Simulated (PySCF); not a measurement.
# CH3B2F3O2: spin-spin couplings at several levels of theory

Aim: compute the spin-spin couplings of CH3B2F3O2 (`BOBOC(F)(F)F`) at several levels, and see how far they spread and what each costs.

Programs: PySCF 2.14.0, with density-fitted response routines of our own. Each step states its level of theory. These are calculated values for one molecule in the gas phase, unless marked as measured. Atoms are numbered from 0 throughout.

## (1) Starting geometry

11 atoms, charge 0, multiplicity 1; geometry from: PBE0-D3(BJ)/def2-SVP.

Bonds of the start (Å): B0–O1 1.34, O1–B2 1.33, B2–O3 1.38, O3–C4 1.34, C4–F5 1.33, C4–F6 1.33, C4–F7 1.32, B0–H8 1.21, B0–H9 1.21, B2–H10 1.20.

## (2) J couplings: HF/pcJ-1

What the job is given:

```
{"job": {"kind": "j", "xc": "HF", "basis": "pcJ-1"}, "charge": 0, "multiplicity": 1}
B      2.695221     0.310468    -0.045027
O      1.430497    -0.084231    -0.233184
B      0.161013    -0.460025    -0.350323
O     -0.786483     0.411645     0.147092
C     -2.104097     0.149650     0.088440
F     -2.526472     0.039030    -1.169253
F     -2.409346    -0.981454     0.720472
F     -2.761566     1.139364     0.662988
H      3.224075     0.972632    -0.906712
H      3.258380    -0.017850     0.973471
H     -0.146658    -1.503333    -0.861963
```

Method: HF/pcJ-1 indirect spin-spin coupling, non-relativistic, gas phase.

On the command line:

```bash
$ OMP_NUM_THREADS=1 python probes_run.py task.json out
```

One launch serves the whole session: the jobs run in the order shown.

The log of the run:

```text
final grid: 106968 points
cycle   1  E = -536.9137479037  dE =  1.688e+00  |g| = 1.115e+00  |ddm| = 2.680e+00
cycle   2  E = -537.0942580385  dE = -1.805e-01  |g| = 6.514e-01  |ddm| = 8.229e-01
cycle   3  E = -537.1565542023  dE = -6.230e-02  |g| = 7.630e-02  |ddm| = 2.926e-01
cycle   4  E = -537.1582385284  dE = -1.684e-03  |g| = 2.331e-02  |ddm| = 7.252e-02
cycle   5  E = -537.1583801063  dE = -1.416e-04  |g| = 6.377e-03  |ddm| = 2.133e-02
cycle   6  E = -537.1583906979  dE = -1.059e-05  |g| = 2.175e-03  |ddm| = 5.224e-03
cycle   7  E = -537.1583920146  dE = -1.317e-06  |g| = 4.467e-04  |ddm| = 1.964e-03
cycle   8  E = -537.1583920864  dE = -7.175e-08  |g| = 1.064e-04  |ddm| = 4.972e-04
cycle   9  E = -537.1583920904  dE = -4.023e-09  |g| = 2.453e-05  |ddm| = 1.192e-04
cycle  10  E = -537.1583920906  dE = -2.394e-10  |g| = 9.245e-06  |ddm| = 3.026e-05
converged SCF energy = -537.1583920906

Indirect spin-spin couplings (Hz)
  i      j    bonds     total        FC       PSO       DSO        SD
  0 B    1 O    1    -39.263   -44.329     5.209    -0.099    -0.044
  0 B    2 B    2      8.436     8.337     0.288    -0.333     0.144
  0 B    3 O    3      0.188     0.143     0.007     0.035     0.004
  0 B    4 C    4      0.191     0.178     0.073    -0.070     0.011
  0 B    8 H    1    174.034   174.136    -1.000     0.597     0.300
  0 B    9 H    1    173.661   173.769    -1.003     0.599     0.297
  0 B   10 H    3      1.457     1.486     0.512    -0.561     0.020
  1 O    2 B    1    -55.722   -59.433     4.182    -0.167    -0.305
  1 O    4 C    3     -3.731    -3.690    -0.065     0.024         -
  1 O    5 F    4      0.158    -0.077     0.086     0.094     0.055
  1 O    6 F    4      0.186    -0.044     0.086     0.094     0.050
  1 O    7 F    4     -0.396     0.177    -0.503     0.133    -0.203
  1 O    8 H    2     -5.194    -5.876     0.568     0.114         -
  1 O    9 H    2     -4.323    -4.993     0.553     0.116         -
  1 O   10 H    2    -12.645   -13.006     0.280     0.081         -
  2 B    3 O    1    -29.181   -33.112     4.147    -0.202    -0.014
  2 B    4 C    2      0.568     0.669    -0.123     0.056    -0.034
  2 B    5 F    3      0.775     0.999    -0.123     0.084    -0.185
  2 B    6 F    3      1.580     1.866    -0.199     0.103    -0.191
  2 B    7 F    3     11.322     9.865     1.306    -0.569     0.721
  2 B    8 H    3      1.198     1.171     0.482    -0.480     0.025
  2 B    9 H    3      0.759     0.737     0.450    -0.452     0.024
  2 B   10 H    1    206.223   205.860    -1.392     1.383     0.372
  3 O    4 C    1    -10.025   -13.891     4.129    -0.263         -
  3 O    5 F    2    -17.981   -22.244     7.610     0.011    -3.358
  3 O    6 F    2    -16.542   -20.905     7.749     0.013    -3.398
  3 O    7 F    2    -63.945   -68.467     6.068    -0.037    -1.508
  3 O   10 H    2     -6.731    -7.135     0.369     0.035         -
  4 C    5 F    1   -189.461  -168.217   -32.083     1.600     9.238
  4 C    6 F    1   -189.937  -168.715   -32.053     1.601     9.230
  4 C    7 F    1   -172.518  -146.831   -35.464     1.585     8.192
  4 C   10 H    3      1.005     1.032    -0.302     0.276         -
  5 F    6 F    2    177.030   197.842   -65.658    -0.348    45.194
  5 F    7 F    2    187.018   197.657   -54.857    -0.424    44.642
  5 F   10 H    4      2.518     2.484    -0.417     0.662    -0.211
  6 F    7 F    2    186.431   196.399   -54.223    -0.424    44.680
  6 F   10 H    4      3.004     2.994    -0.524     0.744    -0.211
  7 F   10 H    4      1.243     1.563     1.250    -1.614     0.045
  8 H    9 H    2     22.335    22.379     1.992    -2.036         -
  8 H   10 H    4     -1.396    -1.290     0.901    -1.007         -
  9 H   10 H    4     -1.433    -1.327     0.856    -0.962         -
```

Wall time 23 s (1 thread of Intel Xeon 6975P-C, shared host); peak memory 0.97 GiB.

Couplings of 1 Hz or more over one to four bonds, nine at most for each number, with means over like pairs (isotopes 11B, 13C, 19F, 1H, 17O):

```tsv
pair	bonds	J (Hz)	Fermi contact (Hz)	dihedral (°)
B2–H10	1	206.2	205.9	–
C4–F5	1	-184.0	-161.3	–
B0–H8	1	173.8	174.0	–
O1–B2	1	-55.7	-59.4	–
B0–O1	1	-39.3	-44.3	–
B2–O3	1	-29.2	-33.1	–
O3–C4	1	-10.0	-13.9	–
F5–F6	2	183.5	197.3	–
O3–F5	2	-32.8	-37.2	–
H8–H9	2	22.3	22.4	–
O1–H10	2	-12.6	-13.0	–
B0–B2	2	8.4	8.3	–
O3–H10	2	-6.7	-7.1	–
O1–H8	2	-4.8	-5.4	–
B2–F5	3	4.6	4.2	–
O1–C4	3	-3.7	-3.7	180
B0–H10	3	1.5	1.5	–
C4–H10	3	1.0	1.0	0
F5–H10	4	2.3	2.3	–
H8–H10	4	-1.4	-1.3	–
```

Means hide unlike values in this fixed geometry: O3–F5 from -63.9 to -16.5 Hz; B2–F5 from 0.8 to 11.3 Hz. They hold only if the pairs exchange fast.

The spin-dipole term was solved for some atoms only; pairs without it lack that part.

The response was solved for the nuclei of B, C, F, H alone, so couplings that need other nuclei can be missing.

Quadrupole couplings from the field gradients of the same density:

```tsv
atom	isotope	eQq/h (MHz)	η
O3	17O	-10.3	0.20
O1	17O	-6.200	0.16
B0	11B	4.296	0.48
B2	11B	3.353	0.53
```

## (3) J couplings: LDA/pcJ-1

Settings changed since step 2:

```diff
@@ -1,2 +1,2 @@
-{"job": {"kind": "j", "xc": "HF", "basis": "pcJ-1"}, "charge": 0, "multiplicity": 1}
+{"job": {"kind": "j", "xc": "LDA", "basis": "pcJ-1"}, "charge": 0, "multiplicity": 1}
 B      2.695221     0.310468    -0.045027
```

With the program's defaults for keys left out, this is: LDA/pcJ-1 indirect spin-spin coupling, non-relativistic, gas phase.

The log of the run:

```text
coarse grid: 10552 points
cycle   1  E = -535.5907728468  dE =  1.218e+00  |g| = 1.219e+00  |ddm| = 2.847e+00
cycle   2  E = -534.7031344025  dE =  8.876e-01  |g| = 2.591e+00  |ddm| = 1.773e+00
cycle   3  E = -535.8056111737  dE = -1.102e+00  |g| = 3.572e-01  |ddm| = 1.346e+00
cycle   4  E = -535.8245451591  dE = -1.893e-02  |g| = 1.602e-01  |ddm| = 2.513e-01
cycle   5  E = -535.8282941852  dE = -3.749e-03  |g| = 3.575e-02  |ddm| = 7.647e-02
cycle   6  E = -535.8284876468  dE = -1.935e-04  |g| = 1.587e-02  |ddm| = 2.631e-02
cycle   7  E = -535.8285269325  dE = -3.929e-05  |g| = 2.867e-03  |ddm| = 9.055e-03
cycle   8  E = -535.8285284945  dE = -1.562e-06  |g| = 7.831e-04  |ddm| = 2.172e-03
final grid: 106968 points
cycle   9  E = -535.8812740814  dE = -2.489e-04  |g| = 6.206e-03  |ddm| = 1.842e-02
cycle  10  E = -535.8812631745  dE =  1.091e-05  |g| = 9.717e-03  |ddm| = 7.803e-03
cycle  11  E = -535.8812778887  dE = -1.471e-05  |g| = 1.915e-03  |ddm| = 5.895e-03
cycle  12  E = -535.8812783908  dE = -5.021e-07  |g| = 6.253e-04  |ddm| = 1.154e-03
cycle  13  E = -535.8812784696  dE = -7.876e-08  |g| = 1.766e-04  |ddm| = 4.121e-04
cycle  14  E = -535.8812784745  dE = -4.966e-09  |g| = 5.045e-05  |ddm| = 1.172e-04
cycle  15  E = -535.8812784751  dE = -5.481e-10  |g| = 9.834e-06  |ddm| = 3.612e-05
converged SCF energy = -535.8812784751

Indirect spin-spin couplings (Hz)
  i      j    bonds     total        FC       PSO       DSO        SD
  0 B    1 O    1    -15.104   -21.679     6.994    -0.097    -0.322
  0 B    2 B    2      5.964     6.186     0.039    -0.330     0.068
  0 B    3 O    3     -0.117    -0.160     0.024     0.035    -0.016
  0 B    4 C    4      0.155     0.131     0.084    -0.070     0.010
  0 B    8 H    1    125.483   125.489    -1.195     0.648     0.541
  0 B    9 H    1    125.918   125.930    -1.200     0.649     0.539
  0 B   10 H    3      0.708     0.782     0.470    -0.557     0.013
  1 O    2 B    1    -32.905   -37.192     5.077    -0.166    -0.623
  1 O    4 C    3     -3.260    -3.157    -0.127     0.024         -
  1 O    5 F    4      0.497     0.044     0.223     0.095     0.134
  1 O    6 F    4      0.523     0.084     0.217     0.095     0.126
  1 O    7 F    4     -0.504     0.535    -0.832     0.133    -0.340
  1 O    8 H    2     -5.308    -6.279     0.855     0.116         -
  1 O    9 H    2     -4.679    -5.638     0.841     0.118         -
  1 O   10 H    2    -12.704   -13.228     0.443     0.081         -
  2 B    3 O    1     -9.111   -13.764     4.993    -0.205    -0.135
  2 B    4 C    2      3.901     4.037    -0.172     0.057    -0.021
  2 B    5 F    3      2.732     2.998    -0.152     0.086    -0.199
  2 B    6 F    3      3.458     3.818    -0.262     0.106    -0.203
  2 B    7 F    3      4.741     2.071     2.287    -0.569     0.953
  2 B    8 H    3      0.506     0.482     0.465    -0.476     0.035
  2 B    9 H    3      0.184     0.159     0.434    -0.448     0.039
  2 B   10 H    1    150.041   149.524    -1.480     1.459     0.538
  3 O    4 C    1     16.605    12.398     4.471    -0.265         -
  3 O    5 F    2     11.645     3.877    10.172     0.011    -2.414
  3 O    6 F    2     12.680     4.797    10.325     0.012    -2.454
  3 O    7 F    2    -40.896   -47.472     7.765    -0.034    -1.154
  3 O    8 H    4      0.296     0.253    -0.008     0.052         -
  3 O    9 H    4      0.304     0.262    -0.005     0.046         -
  3 O   10 H    2     -3.628    -4.181     0.522     0.032         -
  4 C    5 F    1   -355.084  -322.836   -40.302     1.609     6.444
  4 C    6 F    1   -355.427  -323.221   -40.264     1.610     6.447
  4 C    7 F    1   -335.304  -299.247   -43.552     1.592     5.903
  4 C   10 H    3      1.198     1.242    -0.321     0.277         -
  5 F    6 F    2    -70.791    -7.336   -97.277    -0.354    34.176
  5 F    7 F    2    -61.161    -7.730   -87.057    -0.432    34.058
  5 F    9 H    6      0.160     0.169     0.691    -0.712     0.011
  5 F   10 H    4      2.916     2.847    -0.470     0.675    -0.137
  6 F    7 F    2    -61.788    -9.112   -86.356    -0.432    34.112
  6 F   10 H    4      3.346     3.309    -0.576     0.759    -0.146
  7 F    8 H    6     -0.156    -0.122     0.505    -0.544     0.004
  7 F    9 H    6     -0.158    -0.123     0.491    -0.528     0.003
  7 F   10 H    4      3.342     3.759     1.277    -1.619    -0.075
  8 H    9 H    2     13.165    13.172     1.999    -2.007         -
  8 H   10 H    4     -1.603    -1.501     0.897    -0.999         -
  9 H   10 H    4     -1.630    -1.528     0.853    -0.955         -
```

Run time: 15 s. Hardware: 1 thread of Intel Xeon 6975P-C, shared host; peak memory 0.78 GiB.

In short: J(C4,F5) -348.6 Hz, J(B2,H10) 150.0 Hz, J(B0,H8) 125.7 Hz (means over like pairs).

## (4) Spin-spin couplings: PBE/pcJ-1

Settings changed since step 3:

```diff
@@ -1,2 +1,2 @@
-{"job": {"kind": "j", "xc": "LDA", "basis": "pcJ-1"}, "charge": 0, "multiplicity": 1}
+{"job": {"kind": "j", "xc": "PBE", "basis": "pcJ-1"}, "charge": 0, "multiplicity": 1}
 B      2.695221     0.310468    -0.045027
```

Method: PBE/pcJ-1 indirect spin-spin coupling, non-relativistic, gas phase.

The log of the run:

```text
coarse grid: 10552 points
cycle   1  E = -538.8084589687  dE =  1.262e+00  |g| = 1.245e+00  |ddm| = 2.848e+00
cycle   2  E = -537.9560567907  dE =  8.524e-01  |g| = 2.569e+00  |ddm| = 1.786e+00
cycle   3  E = -539.0325271359  dE = -1.076e+00  |g| = 3.515e-01  |ddm| = 1.351e+00
cycle   4  E = -539.0519592935  dE = -1.943e-02  |g| = 1.389e-01  |ddm| = 2.446e-01
cycle   5  E = -539.0547910762  dE = -2.832e-03  |g| = 3.379e-02  |ddm| = 7.135e-02
cycle   6  E = -539.0549607549  dE = -1.697e-04  |g| = 1.530e-02  |ddm| = 2.512e-02
cycle   7  E = -539.0549970994  dE = -3.634e-05  |g| = 3.096e-03  |ddm| = 9.020e-03
cycle   8  E = -539.0549988384  dE = -1.739e-06  |g| = 7.109e-04  |ddm| = 2.169e-03
final grid: 106968 points
cycle   9  E = -539.1621792914  dE = -3.727e-04  |g| = 1.606e-02  |ddm| = 2.399e-02
cycle  10  E = -539.1620794745  dE =  9.982e-05  |g| = 2.932e-02  |ddm| = 1.933e-02
cycle  11  E = -539.1622148496  dE = -1.354e-04  |g| = 3.589e-03  |ddm| = 1.431e-02
cycle  12  E = -539.1622168691  dE = -2.020e-06  |g| = 1.875e-03  |ddm| = 3.150e-03
cycle  13  E = -539.1622173908  dE = -5.217e-07  |g| = 3.894e-04  |ddm| = 9.553e-04
cycle  14  E = -539.1622174224  dE = -3.165e-08  |g| = 1.512e-04  |ddm| = 3.661e-04
cycle  15  E = -539.1622174257  dE = -3.289e-09  |g| = 2.807e-05  |ddm| = 8.609e-05
cycle  16  E = -539.1622174258  dE = -1.457e-10  |g| = 7.419e-06  |ddm| = 2.191e-05
converged SCF energy = -539.1622174258

Indirect spin-spin couplings (Hz)
  i      j    bonds     total        FC       PSO       DSO        SD
  0 B    1 O    1    -19.843   -25.902     6.546    -0.097    -0.390
  0 B    2 B    2      6.899     7.038     0.112    -0.330     0.079
  0 B    3 O    3     -0.445    -0.501     0.033     0.035    -0.012
  0 B    4 C    4      0.226     0.203     0.083    -0.070     0.010
  0 B    8 H    1    150.576   150.462    -1.151     0.642     0.624
  0 B    9 H    1    150.840   150.732    -1.156     0.644     0.621
  0 B   10 H    3      1.894     1.948     0.485    -0.557     0.018
  1 O    2 B    1    -37.163   -41.142     4.822    -0.166    -0.676
  1 O    4 C    3     -3.547    -3.451    -0.120     0.024         -
  1 O    5 F    4      0.254    -0.170     0.199     0.095     0.130
  1 O    6 F    4      0.267    -0.143     0.193     0.095     0.121
  1 O    7 F    4     -0.628     0.390    -0.808     0.133    -0.343
  1 O    8 H    2     -6.123    -7.062     0.823     0.116         -
  1 O    9 H    2     -5.386    -6.315     0.810     0.118         -
  1 O   10 H    2    -14.260   -14.772     0.430     0.081         -
  2 B    3 O    1    -11.188   -15.691     4.839    -0.205    -0.132
  2 B    4 C    2      3.814     3.946    -0.163     0.057    -0.026
  2 B    5 F    3      2.747     3.012    -0.142     0.086    -0.209
  2 B    6 F    3      3.506     3.859    -0.245     0.106    -0.214
  2 B    7 F    3      6.554     3.924     2.183    -0.570     1.017
  2 B    8 H    3      1.710     1.681     0.469    -0.476     0.037
  2 B    9 H    3      1.353     1.323     0.437    -0.448     0.040
  2 B   10 H    1    179.145   178.549    -1.471     1.451     0.616
  3 O    4 C    1     16.891    12.821     4.335    -0.265         -
  3 O    5 F    2      8.928     1.778     9.867     0.010    -2.728
  3 O    6 F    2     10.049     2.796    10.011     0.012    -2.770
  3 O    7 F    2    -42.741   -48.900     7.536    -0.035    -1.343
  3 O    8 H    4      0.201     0.159    -0.010     0.052         -
  3 O    9 H    4      0.205     0.165    -0.007     0.046         -
  3 O   10 H    2     -4.673    -5.239     0.534     0.032         -
  4 C    5 F    1   -372.099  -340.831   -39.455     1.613     6.574
  4 C    6 F    1   -372.488  -341.255   -39.422     1.613     6.576
  4 C    7 F    1   -351.960  -316.924   -42.568     1.596     5.937
  4 C   10 H    3      1.312     1.356    -0.320     0.277         -
  5 F    6 F    2    -53.614     2.573   -93.419    -0.350    37.582
  5 F    7 F    2    -45.892     1.884   -84.813    -0.428    37.465
  5 F   10 H    4      2.538     2.516    -0.505     0.675    -0.149
  6 F    7 F    2    -46.468     0.566   -84.140    -0.429    37.535
  6 F   10 H    4      2.990     3.002    -0.612     0.759    -0.158
  7 F   10 H    4      3.366     3.769     1.278    -1.619    -0.063
  8 H    9 H    2     16.348    16.360     1.999    -2.012         -
  8 H   10 H    4     -2.224    -2.124     0.900    -1.000         -
  9 H   10 H    4     -2.269    -2.169     0.856    -0.956         -
```

Wall time 23 s (1 thread of Intel Xeon 6975P-C, shared host); peak memory 0.84 GiB.

This run: J(C4,F5) -365.5 Hz, J(B2,H10) 179.1 Hz, J(B0,H8) 150.7 Hz (means over like pairs).

## (5) Indirect couplings: KT2/pcJ-1

Settings changed since step 4:

```diff
@@ -1,2 +1,2 @@
-{"job": {"kind": "j", "xc": "PBE", "basis": "pcJ-1"}, "charge": 0, "multiplicity": 1}
+{"job": {"kind": "j", "xc": "KT2", "basis": "pcJ-1"}, "charge": 0, "multiplicity": 1}
 B      2.695221     0.310468    -0.045027
```

Method: KT2/pcJ-1 indirect spin-spin coupling, non-relativistic, gas phase.

The log of the run:

```text
coarse grid: 10552 points
cycle   1  E = -546.9117901399  dE =  1.343e+00  |g| = 1.448e+00  |ddm| = 2.823e+00
cycle   2  E = -545.9503515532  dE =  9.614e-01  |g| = 2.760e+00  |ddm| = 1.976e+00
cycle   3  E = -547.2061022884  dE = -1.256e+00  |g| = 3.985e-01  |ddm| = 1.492e+00
cycle   4  E = -547.2326983224  dE = -2.660e-02  |g| = 1.450e-01  |ddm| = 2.879e-01
cycle   5  E = -547.2358931032  dE = -3.195e-03  |g| = 3.504e-02  |ddm| = 7.721e-02
cycle   6  E = -547.2360717825  dE = -1.787e-04  |g| = 1.615e-02  |ddm| = 2.703e-02
cycle   7  E = -547.2361113068  dE = -3.952e-05  |g| = 4.178e-03  |ddm| = 1.027e-02
cycle   8  E = -547.2361143510  dE = -3.044e-06  |g| = 9.421e-04  |ddm| = 3.078e-03
final grid: 106968 points
cycle   9  E = -547.4426057705  dE = -1.295e-03  |g| = 4.704e-02  |ddm| = 4.359e-02
cycle  10  E = -547.4420312243  dE =  5.745e-04  |g| = 7.751e-02  |ddm| = 5.340e-02
cycle  11  E = -547.4428820088  dE = -8.508e-04  |g| = 6.152e-03  |ddm| = 3.683e-02
cycle  12  E = -547.4428862467  dE = -4.238e-06  |g| = 4.116e-03  |ddm| = 5.734e-03
cycle  13  E = -547.4428889954  dE = -2.749e-06  |g| = 5.943e-04  |ddm| = 2.248e-03
cycle  14  E = -547.4428890595  dE = -6.404e-08  |g| = 2.001e-04  |ddm| = 4.110e-04
cycle  15  E = -547.4428890648  dE = -5.361e-09  |g| = 8.527e-05  |ddm| = 1.435e-04
cycle  16  E = -547.4428890663  dE = -1.435e-09  |g| = 9.692e-06  |ddm| = 5.771e-05
cycle  17  E = -547.4428890663  dE = -1.603e-11  |g| = 4.436e-06  |ddm| = 8.516e-06
converged SCF energy = -547.4428890663

Indirect spin-spin couplings (Hz)
  i      j    bonds     total        FC       PSO       DSO        SD
  0 B    1 O    1     -9.919   -15.436     6.003    -0.098    -0.388
  0 B    2 B    2      4.274     4.371     0.151    -0.331     0.084
  0 B    3 O    3     -0.053    -0.114     0.035     0.035    -0.009
  0 B    8 H    1    159.813   159.759    -1.088     0.627     0.515
  0 B    9 H    1    160.018   159.969    -1.092     0.629     0.513
  0 B   10 H    3      1.333     1.388     0.490    -0.559     0.015
  1 O    2 B    1    -26.938   -30.553     4.456    -0.166    -0.675
  1 O    4 C    3     -3.274    -3.182    -0.117     0.024         -
  1 O    5 F    4      0.384     0.001     0.160     0.095     0.127
  1 O    6 F    4      0.417     0.050     0.155     0.095     0.117
  1 O    7 F    4     -0.575     0.578    -0.859     0.133    -0.427
  1 O    8 H    2     -7.068    -7.964     0.780     0.117         -
  1 O    9 H    2     -6.114    -6.999     0.767     0.119         -
  1 O   10 H    2    -17.148   -17.638     0.408     0.082         -
  2 B    3 O    1     -4.212    -8.360     4.491    -0.205    -0.137
  2 B    4 C    2      3.205     3.328    -0.153     0.057    -0.027
  2 B    5 F    3      1.947     2.209    -0.131     0.085    -0.216
  2 B    6 F    3      2.569     2.915    -0.228     0.105    -0.222
  2 B    7 F    3      3.046     0.500     2.106    -0.571     1.011
  2 B    8 H    3      0.918     0.894     0.470    -0.479     0.032
  2 B    9 H    3      0.422     0.398     0.438    -0.450     0.035
  2 B   10 H    1    193.574   193.045    -1.433     1.434     0.528
  3 O    4 C    1     23.473    19.669     4.069    -0.265         -
  3 O    5 F    2     14.677     7.288    10.787     0.011    -3.409
  3 O    6 F    2     15.614     8.135    10.926     0.012    -3.459
  3 O    7 F    2    -30.766   -37.352     8.338    -0.035    -1.716
  3 O    8 H    4      0.328     0.285    -0.009     0.052         -
  3 O    9 H    4      0.340     0.300    -0.007     0.047         -
  3 O   10 H    2     -5.465    -6.009     0.510     0.034         -
  4 C    5 F    1   -388.457  -359.941   -37.019     1.614     6.890
  4 C    6 F    1   -388.810  -360.336   -36.981     1.615     6.893
  4 C    7 F    1   -373.433  -341.285   -39.945     1.596     6.201
  4 C   10 H    3      0.919     0.961    -0.318     0.276         -
  5 F    6 F    2   -107.667   -49.656  -104.289    -0.354    46.633
  5 F    7 F    2    -97.785   -48.936   -95.297    -0.432    46.881
  5 F   10 H    4      2.708     2.715    -0.510     0.671    -0.168
  6 F    7 F    2    -98.053   -50.038   -94.543    -0.433    46.960
  6 F   10 H    4      3.142     3.178    -0.614     0.754    -0.176
  7 F    8 H    6     -0.175    -0.144     0.511    -0.545     0.003
  7 F    9 H    6     -0.175    -0.143     0.497    -0.530     0.000
  7 F   10 H    4      4.211     4.591     1.314    -1.622    -0.073
  8 H    9 H    2     23.203    23.218     2.016    -2.031         -
  8 H   10 H    4     -2.779    -2.678     0.904    -1.005         -
  9 H   10 H    4     -2.855    -2.753     0.859    -0.961         -
```

Run time: 24 s. Hardware: 1 thread of Intel Xeon 6975P-C, shared host; peak memory 0.84 GiB.

In short: J(C4,F5) -383.6 Hz, J(B2,H10) 193.6 Hz, J(B0,H8) 159.9 Hz (means over like pairs).

(Part 1 of 3 ends here.)
